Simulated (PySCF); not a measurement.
# C₃H₂F₂OSi: core binding energies at several levels of theory, part 3 of 4

PySCF 2.14.0. Atoms count from 0. Earlier steps stand in the parts before.

### 7 Core holes by ΔSCF: HF, X2C

The job: settings as JSON, then the geometry in Å.

```
{"job": {"kind": "xps", "xc": "HF"}, "charge": 0, "multiplicity": 1}
C      2.256203     0.723391     0.217555
C      1.388247    -0.033986    -0.164822
C      0.264334    -0.835995    -0.598076
O      0.355148    -1.999014    -0.934645
Si    -1.474723    -0.025987    -0.633707
F     -1.849690     0.474054     0.851759
F     -1.440468     1.280062    -1.577660
H      3.041054     1.377581     0.554736
H     -2.484985    -0.983739    -1.122168
```

Level: delta-SCF UKS HF, pcX-2 on the ionised atom, pcseg-1 elsewhere, spin-free X2C.

Log:

```text
ground state, core basis on atom 0 (C), 143 functions
  cycle   1  E = -677.96576160  |g| = 9.33e-01
  cycle   2  E = -678.07911561  |g| = 7.31e-01
  cycle   3  E = -678.17514659  |g| = 9.68e-02
  cycle   4  E = -678.17836622  |g| = 4.80e-02
  cycle   5  E = -678.17906153  |g| = 1.36e-02
  cycle   6  E = -678.17917799  |g| = 6.98e-03
  cycle   7  E = -678.17921630  |g| = 3.26e-03
  cycle   8  E = -678.17922271  |g| = 1.19e-03
  cycle   9  E = -678.17922415  |g| = 5.40e-04
  cycle  10  E = -678.17922457  |g| = 2.57e-04
  E(ground) = -678.17922457 Eh
hole in C 1s of atom 0
  cycle   1  E = -666.88641014  |g| = 1.48e+00
  cycle   2  E = -667.11424751  |g| = 9.79e-01
  cycle   3  E = -667.43431826  |g| = 2.10e-01
  cycle   4  E = -667.45366812  |g| = 5.82e-02
  cycle   5  E = -667.45623843  |g| = 3.19e-02
  cycle   6  E = -667.45775482  |g| = 2.80e-02
  cycle   7  E = -667.46067400  |g| = 2.62e-02
  cycle   8  E = -667.46586256  |g| = 2.33e-02
  cycle   9  E = -667.47203647  |g| = 1.59e-02
  cycle  10  E = -667.47111264  |g| = 1.89e-02
[... 30 cycles left out ...]
  cycle  41  E = -667.46719282  |g| = 4.79e-03
  cycle  42  E = -667.46556191  |g| = 1.18e-02
  cycle  43  E = -667.46565161  |g| = 1.14e-02
  cycle  44  E = -667.46458664  |g| = 1.63e-02
  cycle  45  E = -667.46488244  |g| = 1.50e-02
  cycle  46  E = -667.46531348  |g| = 1.30e-02
  cycle  47  E = -667.46688376  |g| = 5.99e-03
  cycle  48  E = -667.46692855  |g| = 5.80e-03
  cycle  49  E = -667.46806672  |g| = 5.32e-03
  cycle  50  E = -667.46549880  |g| = 1.23e-02
hole again with damping 0.5
  cycle   1  E = -666.88641014  |g| = 1.48e+00
  cycle   2  E = -667.11424751  |g| = 9.79e-01
  cycle   3  E = -667.44986526  |g| = 8.92e-02
  cycle   4  E = -667.45306522  |g| = 4.90e-02
  cycle   5  E = -667.45450276  |g| = 3.67e-02
  cycle   6  E = -667.45662595  |g| = 2.92e-02
  cycle   7  E = -667.45871610  |g| = 2.73e-02
  cycle   8  E = -667.46289779  |g| = 2.51e-02
  cycle   9  E = -667.46730013  |g| = 2.13e-02
  cycle  10  E = -667.47207619  |g| = 1.62e-02
[... 60 cycles left out ...]
  cycle  71  E = -667.46774633  |g| = 5.46e-03
  cycle  72  E = -667.46753885  |g| = 5.43e-03
  cycle  73  E = -667.46526518  |g| = 1.45e-02
  cycle  74  E = -667.46761548  |g| = 5.05e-03
  cycle  75  E = -667.46767943  |g| = 4.91e-03
  cycle  76  E = -667.46753940  |g| = 4.96e-03
  cycle  77  E = -667.46752752  |g| = 4.89e-03
  cycle  78  E = -667.46768206  |g| = 4.77e-03
  cycle  79  E = -667.46787167  |g| = 4.88e-03
  cycle  80  E = -667.46824664  |g| = 5.77e-03
hole again, all orbitals by overlap
  cycle   1  E = -666.88641014  |g| = 1.48e+00
  cycle   2  E = -667.11424751  |g| = 9.79e-01
  cycle   3  E = -667.44986526  |g| = 8.92e-02
  cycle   4  E = -667.45306522  |g| = 4.90e-02
  cycle   5  E = -667.45450276  |g| = 3.67e-02
  cycle   6  E = -667.45662595  |g| = 2.92e-02
  cycle   7  E = -667.45871610  |g| = 2.73e-02
  cycle   8  E = -667.46289779  |g| = 2.51e-02
  cycle   9  E = -667.46730013  |g| = 2.13e-02
  cycle  10  E = -667.47207619  |g| = 1.62e-02
[... 60 cycles left out ...]
  cycle  71  E = -667.46774633  |g| = 5.46e-03
  cycle  72  E = -667.46753885  |g| = 5.43e-03
  cycle  73  E = -667.46526518  |g| = 1.45e-02
  cycle  74  E = -667.46761548  |g| = 5.05e-03
  cycle  75  E = -667.46767943  |g| = 4.91e-03
  cycle  76  E = -667.46753940  |g| = 4.96e-03
  cycle  77  E = -667.46752752  |g| = 4.89e-03
  cycle  78  E = -667.46768206  |g| = 4.77e-03
  cycle  79  E = -667.46787167  |g| = 4.88e-03
  cycle  80  E = -667.46824664  |g| = 5.77e-03
  E(ion) = -667.46824664 Eh   <S^2> = 1.3082   hole on atom = 1.000   binding energy = 291.461 eV
ground state, core basis on atom 1 (C), 143 functions
  cycle   1  E = -678.18165270  |g| = 2.90e-02
  cycle   2  E = -678.18175541  |g| = 1.01e-02
  cycle   3  E = -678.18177306  |g| = 6.29e-03
  cycle   4  E = -678.18178239  |g| = 6.07e-04
  cycle   5  E = -678.18178252  |g| = 3.06e-04
  E(ground) = -678.18178252 Eh
hole in C 1s of atom 1
  cycle   1  E = -666.90368516  |g| = 1.50e+00
  cycle   2  E = -667.11275722  |g| = 9.95e-01
  cycle   3  E = -667.43678864  |g| = 2.38e-01
  cycle   4  E = -667.45965247  |g| = 6.56e-02
  cycle   5  E = -667.46228593  |g| = 2.99e-02
  cycle   6  E = -667.46374503  |g| = 2.64e-02
  cycle   7  E = -667.46626294  |g| = 2.44e-02
  cycle   8  E = -667.47105381  |g| = 2.11e-02
  cycle   9  E = -667.47596307  |g| = 1.44e-02
  cycle  10  E = -667.47500145  |g| = 1.66e-02
[... 30 cycles left out ...]
  cycle  41  E = -667.47246906  |g| = 9.12e-03
  cycle  42  E = -667.47664853  |g| = 1.94e-02
  cycle  43  E = -667.47266002  |g| = 1.48e-02
  cycle  44  E = -667.47246620  |g| = 1.53e-02
  cycle  45  E = -667.47294096  |g| = 1.57e-02
  cycle  46  E = -667.47280906  |g| = 1.65e-02
  cycle  47  E = -667.47282612  |g| = 1.65e-02
  cycle  48  E = -667.47308646  |g| = 1.81e-02
  cycle  49  E = -667.47270234  |g| = 1.85e-02
  cycle  50  E = -667.47190461  |g| = 1.82e-02
hole again with damping 0.5
  cycle   1  E = -666.90368516  |g| = 1.50e+00
  cycle   2  E = -667.11275722  |g| = 9.95e-01
  cycle   3  E = -667.45616525  |g| = 9.76e-02
  cycle   4  E = -667.45962138  |g| = 4.74e-02
  cycle   5  E = -667.46086271  |g| = 3.48e-02
  cycle   6  E = -667.46271105  |g| = 2.76e-02
  cycle   7  E = -667.46452462  |g| = 2.57e-02
  cycle   8  E = -667.46861860  |g| = 2.30e-02
  cycle   9  E = -667.47279501  |g| = 1.79e-02
  cycle  10  E = -667.47611867  |g| = 1.29e-02
[... 60 cycles left out ...]
  cycle  71  E = -667.47236778  |g| = 1.01e-02
  cycle  72  E = -667.47234967  |g| = 1.02e-02
  cycle  73  E = -667.47240588  |g| = 1.02e-02
  cycle  74  E = -667.47202767  |g| = 1.08e-02
  cycle  75  E = -667.47214251  |g| = 1.04e-02
  cycle  76  E = -667.47309510  |g| = 8.73e-03
  cycle  77  E = -667.47308004  |g| = 7.87e-03
  cycle  78  E = -667.47256360  |g| = 7.31e-03
  cycle  79  E = -667.46857580  |g| = 2.00e-02
  cycle  80  E = -667.47210968  |g| = 7.66e-03
hole again, all orbitals by overlap
  cycle   1  E = -666.90368516  |g| = 1.50e+00
  cycle   2  E = -667.11275722  |g| = 9.95e-01
  cycle   3  E = -667.45616525  |g| = 9.76e-02
  cycle   4  E = -667.45962138  |g| = 4.74e-02
  cycle   5  E = -667.46086271  |g| = 3.48e-02
  cycle   6  E = -667.46271105  |g| = 2.76e-02
  cycle   7  E = -667.46452462  |g| = 2.57e-02
  cycle   8  E = -667.46861860  |g| = 2.30e-02
  cycle   9  E = -667.47279501  |g| = 1.79e-02
  cycle  10  E = -667.47611867  |g| = 1.29e-02
[... 60 cycles left out ...]
  cycle  71  E = -667.47236778  |g| = 1.01e-02
  cycle  72  E = -667.47234967  |g| = 1.02e-02
  cycle  73  E = -667.47240588  |g| = 1.02e-02
  cycle  74  E = -667.47202767  |g| = 1.08e-02
  cycle  75  E = -667.47214251  |g| = 1.04e-02
  cycle  76  E = -667.47309510  |g| = 8.73e-03
  cycle  77  E = -667.47308004  |g| = 7.87e-03
  cycle  78  E = -667.47256360  |g| = 7.31e-03
  cycle  79  E = -667.46857580  |g| = 2.00e-02
  cycle  80  E = -667.47210968  |g| = 7.66e-03
  E(ion) = -667.47210968 Eh   <S^2> = 1.2254   hole on atom = 1.000   binding energy = 291.425 eV
ground state, core basis on atom 2 (C), 143 functions
  cycle   1  E = -678.18439421  |g| = 3.54e-02
  cycle   2  E = -678.18457530  |g| = 8.68e-03
  cycle   3  E = -678.18458967  |g| = 4.71e-03
  cycle   4  E = -678.18459411  |g| = 1.14e-03
  cycle   5  E = -678.18459446  |g| = 3.36e-04
  E(ground) = -678.18459446 Eh
hole in C 1s of atom 2
  cycle   1  E = -666.80285712  |g| = 1.49e+00
  cycle   2  E = -667.02840309  |g| = 9.64e-01
  cycle   3  E = -667.32709913  |g| = 2.30e-01
  cycle   4  E = -667.34770478  |g| = 7.33e-02
  cycle   5  E = -667.35066455  |g| = 2.83e-02
  cycle   6  E = -667.35258070  |g| = 2.78e-02
  cycle   7  E = -667.35368900  |g| = 2.84e-02
  cycle   8  E = -667.35095073  |g| = 2.40e-02
  cycle   9  E = -667.34757004  |g| = 1.32e-02
  cycle  10  E = -667.34756848  |g| = 7.59e-03
  cycle  11  E = -667.34775436  |g| = 5.09e-03
  cycle  12  E = -667.34787551  |g| = 3.95e-03
  cycle  13  E = -667.34795497  |g| = 2.88e-03
  cycle  14  E = -667.34801703  |g| = 1.94e-03
  cycle  15  E = -667.34804435  |g| = 1.44e-03
  cycle  16  E = -667.34805274  |g| = 1.31e-03
  cycle  17  E = -667.34806455  |g| = 1.09e-03
  cycle  18  E = -667.34807728  |g| = 7.88e-04
  cycle  19  E = -667.34808680  |g| = 4.81e-04
  E(ion) = -667.34808680 Eh   <S^2> = 0.8578   hole on atom = 1.000   binding energy = 294.876 eV
ground state, core basis on atom 3 (O), 143 functions
  cycle   1  E = -678.20493165  |g| = 3.71e-02
  cycle   2  E = -678.20502027  |g| = 1.75e-02
  cycle   3  E = -678.20506531  |g| = 7.17e-03
  cycle   4  E = -678.20507497  |g| = 6.69e-04
  cycle   5  E = -678.20507524  |g| = 4.45e-04
  E(ground) = -678.20507524 Eh
hole in O 1s of atom 3
  cycle   1  E = -657.58654311  |g| = 2.20e+00
  cycle   2  E = -658.06784594  |g| = 1.27e+00
  cycle   3  E = -658.42989338  |g| = 1.19e-01
  cycle   4  E = -658.43630048  |g| = 3.51e-02
  cycle   5  E = -658.43730764  |g| = 2.12e-02
  cycle   6  E = -658.43780733  |g| = 9.32e-03
  cycle   7  E = -658.43795132  |g| = 4.57e-03
  cycle   8  E = -658.43801014  |g| = 3.24e-03
  cycle   9  E = -658.43806184  |g| = 2.85e-03
  cycle  10  E = -658.43810708  |g| = 2.73e-03
  cycle  11  E = -658.43814949  |g| = 2.70e-03
  cycle  12  E = -658.43821657  |g| = 2.67e-03
  cycle  13  E = -658.43844591  |g| = 2.56e-03
  cycle  14  E = -658.43855759  |g| = 2.27e-03
  cycle  15  E = -658.43877783  |g| = 1.63e-03
  cycle  16  E = -658.43877022  |g| = 2.59e-03
  cycle  17  E = -658.43881540  |g| = 1.20e-03
  cycle  18  E = -658.43879301  |g| = 2.64e-03
  cycle  19  E = -658.43881028  |g| = 2.40e-03
  cycle  20  E = -658.43883797  |g| = 9.53e-04
  cycle  21  E = -658.43884214  |g| = 1.54e-04
  E(ion) = -658.43884214 Eh   <S^2> = 0.9196   hole on atom = 1.000   binding energy = 537.867 eV
ground state, core basis on atom 4 (Si), 154 functions
  cycle   1  E = -678.26386187  |g| = 9.10e-02
  cycle   2  E = -678.26450621  |g| = 3.32e-02
  cycle   3  E = -678.26465378  |g| = 1.75e-02
  cycle   4  E = -678.26471090  |g| = 1.77e-03
  cycle   5  E = -678.26471190  |g| = 8.41e-04
  cycle   6  E = -678.26471213  |g| = 2.96e-04
  E(ground) = -678.26471213 Eh
hole in Si 1s of atom 4
  cycle   1  E = -609.21201285  |g| = 4.31e+00
  cycle   2  E = -610.13112912  |g| = 1.00e+00
  cycle   3  E = -610.22515139  |g| = 1.71e-01
  cycle   4  E = -610.23262732  |g| = 8.10e-02
  cycle   5  E = -610.23495591  |g| = 1.22e-02
  cycle   6  E = -610.23504366  |g| = 6.18e-03
  cycle   7  E = -610.23507421  |g| = 1.93e-03
  cycle   8  E = -610.23508030  |g| = 9.46e-04
  cycle   9  E = -610.23508229  |g| = 4.70e-04
  E(ion) = -610.23508229 Eh   <S^2> = 0.7539   hole on atom = 1.000   binding energy = 1851.181 eV
hole in Si 2p of atom 4
  cycle   1  E = -673.93308513  |g| = 1.21e+00
  cycle   2  E = -674.19581884  |g| = 4.21e-01
  cycle   3  E = -674.22821891  |g| = 9.80e-02
  cycle   4  E = -674.23137902  |g| = 3.48e-02
  cycle   5  E = -674.23199421  |g| = 1.05e-02
  cycle   6  E = -674.23209385  |g| = 5.83e-03
  cycle   7  E = -674.23213994  |g| = 2.37e-03
  cycle   8  E = -674.23215230  |g| = 1.19e-03
  cycle   9  E = -674.23215668  |g| = 6.84e-04
  cycle  10  E = -674.23215834  |g| = 6.47e-04
  cycle  11  E = -674.23215898  |g| = 6.57e-04
  cycle  12  E = -674.23215729  |g| = 6.19e-04
  cycle  13  E = -674.23215118  |g| = 4.33e-04
  E(ion) = -674.23215118 Eh   <S^2> = 0.7606   hole on atom = 1.002   binding energy = 109.732 eV
  2p3/2 = 109.558 eV   2p1/2 = 110.155 eV
ground state, core basis on atom 5 (F), 143 functions
  cycle   1  E = -678.23237365  |g| = 4.09e-02
  cycle   2  E = -678.23249928  |g| = 1.06e-02
  cycle   3  E = -678.23251357  |g| = 5.48e-03
  cycle   4  E = -678.23251827  |g| = 8.12e-04
  cycle   5  E = -678.23251852  |g| = 4.66e-04
  E(ground) = -678.23251852 Eh
hole in F 1s of atom 5
  cycle   1  E = -651.89276205  |g| = 2.56e+00
  cycle   2  E = -652.56537067  |g| = 1.15e+00
  cycle   3  E = -652.77822249  |g| = 7.95e-02
  cycle   4  E = -652.77979921  |g| = 2.49e-02
  cycle   5  E = -652.78004888  |g| = 1.39e-02
  cycle   6  E = -652.78016985  |g| = 4.35e-03
  cycle   7  E = -652.78018960  |g| = 1.81e-03
  cycle   8  E = -652.78019372  |g| = 9.19e-04
  cycle   9  E = -652.78019659  |g| = 5.35e-04
  cycle  10  E = -652.78019788  |g| = 2.93e-04
  E(ion) = -652.78019788 Eh   <S^2> = 0.7608   hole on atom = 1.000   binding energy = 692.593 eV
```

Wall time 2.5 min (1 thread of Arm Neoverse V1, shared host); peak memory 0.55 GiB.

Diagnosis: The run did not converge. Numbers from the part that failed are no properties of the molecule.

### 8 Core-electron binding energies: SCAN, X2C

Settings changed since step 7:

```diff
@@ -1,2 +1,2 @@
-{"job": {"kind": "xps", "xc": "HF"}, "charge": 0, "multiplicity": 1}
+{"job": {"kind": "xps", "basis": "pcX-1"}, "charge": 0, "multiplicity": 1}
 C      2.256203     0.723391     0.217555
```

Method: delta-SCF UKS SCAN, pcX-1 on the ionised atom, pcseg-1 elsewhere, spin-free X2C.

Log:

```text
ground state, core basis on atom 0 (C), 122 functions
  cycle   1  E = -680.37475033  |g| = 9.45e-01
  cycle   2  E = -679.60871547  |g| = 2.15e+00
  cycle   3  E = -680.50809895  |g| = 3.98e-01
  cycle   4  E = -680.54056353  |g| = 1.39e-01
  cycle   5  E = -680.54284921  |g| = 8.75e-02
  cycle   6  E = -680.54466158  |g| = 3.28e-02
  cycle   7  E = -680.54491513  |g| = 5.60e-03
  cycle   8  E = -680.54492385  |g| = 2.08e-03
  cycle   9  E = -680.54492537  |g| = 5.11e-04
  cycle  10  E = -680.54492529  |g| = 8.68e-05
  E(ground) = -680.57546960 Eh
hole in C 1s of atom 0
  cycle   1  E = -669.24864070  |g| = 1.50e+00
  cycle   2  E = -666.30507550  |g| = 2.53e+00
  cycle   3  E = -669.21261480  |g| = 1.09e+00
  cycle   4  E = -669.66807338  |g| = 6.09e-01
  cycle   5  E = -669.76939565  |g| = 3.38e-01
  cycle   6  E = -669.82135007  |g| = 5.74e-02
  cycle   7  E = -669.82290898  |g| = 3.47e-02
  cycle   8  E = -669.82347469  |g| = 1.44e-02
  cycle   9  E = -669.82371508  |g| = 8.80e-03
  cycle  10  E = -669.82390205  |g| = 7.98e-03
  cycle  11  E = -669.82401130  |g| = 3.48e-03
  cycle  12  E = -669.82404300  |g| = 1.77e-03
  cycle  13  E = -669.82405160  |g| = 9.04e-04
  cycle  14  E = -669.82405547  |g| = 6.08e-04
  cycle  15  E = -669.82405693  |g| = 5.75e-04
  cycle  16  E = -669.82405703  |g| = 2.20e-04
  E(ion) = -669.85366599 Eh   <S^2> = 0.8722   hole on atom = 1.000   binding energy = 291.755 eV
ground state, core basis on atom 1 (C), 122 functions
  cycle   1  E = -680.54370290  |g| = 6.15e-02
  cycle   2  E = -680.53663232  |g| = 1.71e-01
  cycle   3  E = -680.54453966  |g| = 1.43e-02
  cycle   4  E = -680.54458317  |g| = 8.21e-03
  cycle   5  E = -680.54459490  |g| = 4.54e-03
  cycle   6  E = -680.54459807  |g| = 6.96e-04
  cycle   7  E = -680.54459865  |g| = 2.63e-04
  E(ground) = -680.57558311 Eh
hole in C 1s of atom 1
  cycle   1  E = -669.25821920  |g| = 1.51e+00
  cycle   2  E = -667.87896558  |g| = 2.20e+00
  cycle   3  E = -669.46866638  |g| = 9.13e-01
  cycle   4  E = -669.71923572  |g| = 4.99e-01
  cycle   5  E = -669.79807771  |g| = 2.30e-01
  cycle   6  E = -669.81680729  |g| = 1.01e-01
  cycle   7  E = -669.82296245  |g| = 1.66e-02
  cycle   8  E = -669.82336541  |g| = 1.03e-02
  cycle   9  E = -669.82363169  |g| = 8.44e-03
  cycle  10  E = -669.82379726  |g| = 5.65e-03
  cycle  11  E = -669.82384589  |g| = 2.53e-03
  cycle  12  E = -669.82385642  |g| = 8.85e-04
  cycle  13  E = -669.82385716  |g| = 4.33e-04
  E(ion) = -669.85396211 Eh   <S^2> = 0.8579   hole on atom = 1.000   binding energy = 291.750 eV
ground state, core basis on atom 2 (C), 122 functions
  cycle   1  E = -680.54152103  |g| = 4.78e-02
  cycle   2  E = -680.53966087  |g| = 9.84e-02
  cycle   3  E = -680.54179005  |g| = 2.84e-02
  cycle   4  E = -680.54200573  |g| = 5.48e-03
  cycle   5  E = -680.54201498  |g| = 2.37e-03
  cycle   6  E = -680.54201487  |g| = 6.35e-04
  cycle   7  E = -680.54201660  |g| = 3.06e-04
  E(ground) = -680.57196229 Eh
hole in C 1s of atom 2
  cycle   1  E = -669.16741257  |g| = 1.50e+00
  cycle   2  E = -667.16505753  |g| = 2.32e+00
  cycle   3  E = -669.06990569  |g| = 1.07e+00
  cycle   4  E = -669.49625308  |g| = 7.06e-01
  cycle   5  E = -669.69418291  |g| = 2.67e-01
  cycle   6  E = -669.72528661  |g| = 9.16e-02
  cycle   7  E = -669.72800832  |g| = 3.82e-02
  cycle   8  E = -669.72867485  |g| = 1.62e-02
  cycle   9  E = -669.72884055  |g| = 8.74e-03
  cycle  10  E = -669.72893434  |g| = 6.23e-03
  cycle  11  E = -669.72902093  |g| = 5.12e-03
  cycle  12  E = -669.72915735  |g| = 5.40e-03
  cycle  13  E = -669.72937932  |g| = 4.61e-03
  cycle  14  E = -669.72954247  |g| = 3.11e-03
  cycle  15  E = -669.72957085  |g| = 2.64e-03
  cycle  16  E = -669.72957666  |g| = 1.89e-03
  cycle  17  E = -669.72958536  |g| = 1.83e-03
  cycle  18  E = -669.72958558  |g| = 6.17e-04
  cycle  19  E = -669.72958707  |g| = 7.90e-04
  cycle  20  E = -669.72958828  |g| = 4.25e-04
  E(ion) = -669.75932706 Eh   <S^2> = 0.8926   hole on atom = 1.000   binding energy = 294.227 eV
ground state, core basis on atom 3 (O), 122 functions
  cycle   1  E = -680.54377626  |g| = 3.91e-02
  cycle   2  E = -680.54300346  |g| = 6.94e-02
  cycle   3  E = -680.54393255  |g| = 2.15e-02
  cycle   4  E = -680.54401863  |g| = 6.80e-03
  cycle   5  E = -680.54402873  |g| = 1.94e-03
  cycle   6  E = -680.54402951  |g| = 4.45e-04
  E(ground) = -680.57169030 Eh
hole in O 1s of atom 3
  cycle   1  E = -659.91265589  |g| = 2.21e+00
  cycle   2  E = -658.57830699  |g| = 2.49e+00
  cycle   3  E = -660.12446060  |g| = 1.01e+00
  cycle   4  E = -660.39580045  |g| = 7.38e-01
  cycle   5  E = -660.70869255  |g| = 2.69e-01
  cycle   6  E = -660.74347225  |g| = 1.10e-01
  cycle   7  E = -660.75012432  |g| = 2.41e-02
  cycle   8  E = -660.75037755  |g| = 1.02e-02
  cycle   9  E = -660.75042469  |g| = 4.38e-03
  cycle  10  E = -660.75043626  |g| = 1.95e-03
  cycle  11  E = -660.75044025  |g| = 9.32e-04
  cycle  12  E = -660.75044369  |g| = 5.47e-04
  cycle  13  E = -660.75044576  |g| = 2.54e-04
  E(ion) = -660.78088735 Eh   <S^2> = 0.7729   hole on atom = 1.000   binding energy = 538.535 eV
ground state, core basis on atom 4 (Si), 134 functions
  cycle   1  E = -680.64387209  |g| = 1.86e-01
  cycle   2  E = -680.64352528  |g| = 6.59e-02
  cycle   3  E = -680.64220530  |g| = 9.99e-02
  cycle   4  E = -680.64404128  |g| = 2.61e-02
  cycle   5  E = -680.64416059  |g| = 8.85e-03
  cycle   6  E = -680.64417447  |g| = 4.90e-04
  E(ground) = -680.63257353 Eh
hole in Si 1s of atom 4
  cycle   1  E = -611.61964954  |g| = 4.35e+00
  cycle   2  E = -608.08879344  |g| = 3.10e+00
  cycle   3  E = -588.12144962  |g| = 4.74e+00
  cycle   4  E = -611.81916584  |g| = 1.36e+00
  cycle   5  E = -612.32336983  |g| = 9.60e-01
  cycle   6  E = -612.56340341  |g| = 4.66e-01
  cycle   7  E = -612.64497392  |g| = 1.54e-01
  cycle   8  E = -612.64573183  |g| = 1.32e-01
  cycle   9  E = -612.65611749  |g| = 2.25e-02
  cycle  10  E = -612.65637284  |g| = 5.41e-03
  cycle  11  E = -612.65638668  |g| = 2.03e-03
  cycle  12  E = -612.65638895  |g| = 7.05e-04
  cycle  13  E = -612.65638953  |g| = 3.60e-04
  E(ion) = -612.65550810 Eh   <S^2> = 0.7521   hole on atom = 1.000   binding energy = 1849.750 eV
hole in Si 2p of atom 4
  cycle   1  E = -676.28474793  |g| = 1.23e+00
  cycle   2  E = -675.77864940  |g| = 1.39e+00
  cycle   3  E = -676.38747629  |g| = 6.47e-01
  cycle   4  E = -676.54511946  |g| = 3.24e-01
  cycle   5  E = -676.58424681  |g| = 1.32e-01
  cycle   6  E = -676.59175471  |g| = 5.63e-02
  cycle   7  E = -676.59279333  |g| = 2.80e-02
  cycle   8  E = -676.59312629  |g| = 1.31e-02
  cycle   9  E = -676.59320379  |g| = 3.71e-03
  cycle  10  E = -676.59321271  |g| = 1.23e-03
  cycle  11  E = -676.59321368  |g| = 1.93e-04
  E(ion) = -676.59385903 Eh   <S^2> = 0.7524   hole on atom = 1.003   binding energy = 109.899 eV
  2p3/2 = 109.752 eV   2p1/2 = 110.380 eV
ground state, core basis on atom 5 (F), 122 functions
  cycle   1  E = -680.53973644  |g| = 4.91e-02
  cycle   2  E = -680.53948851  |g| = 5.26e-02
  cycle   3  E = -680.53985613  |g| = 2.96e-02
  cycle   4  E = -680.53999696  |g| = 1.23e-02
  cycle   5  E = -680.54002949  |g| = 3.13e-03
  cycle   6  E = -680.54003260  |g| = 8.69e-04
  cycle   7  E = -680.54003310  |g| = 5.67e-04
  cycle   8  E = -680.54003293  |g| = 8.24e-05
  E(ground) = -680.57286202 Eh
hole in F 1s of atom 5
  cycle   1  E = -654.17715970  |g| = 2.57e+00
  cycle   2  E = -653.78660385  |g| = 2.24e+00
  cycle   3  E = -654.66802881  |g| = 9.18e-01
  cycle   4  E = -654.69773942  |g| = 8.74e-01
  cycle   5  E = -655.03615717  |g| = 1.84e-01
  cycle   6  E = -655.03941461  |g| = 1.67e-01
  cycle   7  E = -655.05109430  |g| = 6.01e-02
  cycle   8  E = -655.05297177  |g| = 1.47e-02
  cycle   9  E = -655.05306003  |g| = 4.84e-03
  cycle  10  E = -655.05306791  |g| = 1.61e-03
  cycle  11  E = -655.05306936  |g| = 5.10e-04
  cycle  12  E = -655.05306962  |g| = 9.78e-05
  E(ion) = -655.09231200 Eh   <S^2> = 0.7564   hole on atom = 1.000   binding energy = 693.361 eV
```

Run time: 36 s. Hardware: 1 thread of Arm Neoverse V1, shared host; peak memory 0.44 GiB.

The holes in one table. −ε is the ground-state orbital energy:

```
       hole  stands for                  environment  ΔSCF (eV; 2p as the shell's mean)  −ε (eV)   ⟨S²⟩
  C1s on C0          C0       terminal alkyne carbon                  291.76 (doubtful)    275.0  0.872
  C1s on C1          C1                alkyne carbon                  291.75 (doubtful)    274.7  0.858
  C1s on C2          C2              carbonyl carbon                  294.23 (doubtful)    277.1  0.893
  O1s on O3          O3              carbonyl oxygen                             538.54    517.4  0.773
Si1s on Si4         Si4  silicon bonded to C, 2 F, H                            1849.75   1796.1  0.752
Si2p on Si4         Si4  silicon bonded to C, 2 F, H                             109.96     98.7  0.752
  F1s on F5      F5, F6        fluorine bonded to Si                             693.36    666.8  0.756
```

Each hole run stands for the others of its class of like atoms.

Doubtful: the ion did not converge, its hole moved, or its ⟨S²⟩ is well above 0.75.

With the spin-orbit splitting: Si4 2p3/2 109.75, 2p1/2 110.38 eV. The table gives each 2p level as the mean over the whole 2p shell (two parts 2p3/2, one part 2p1/2), which differs a little from the single hole in the log.

(Part 3 of 4 ends here.)
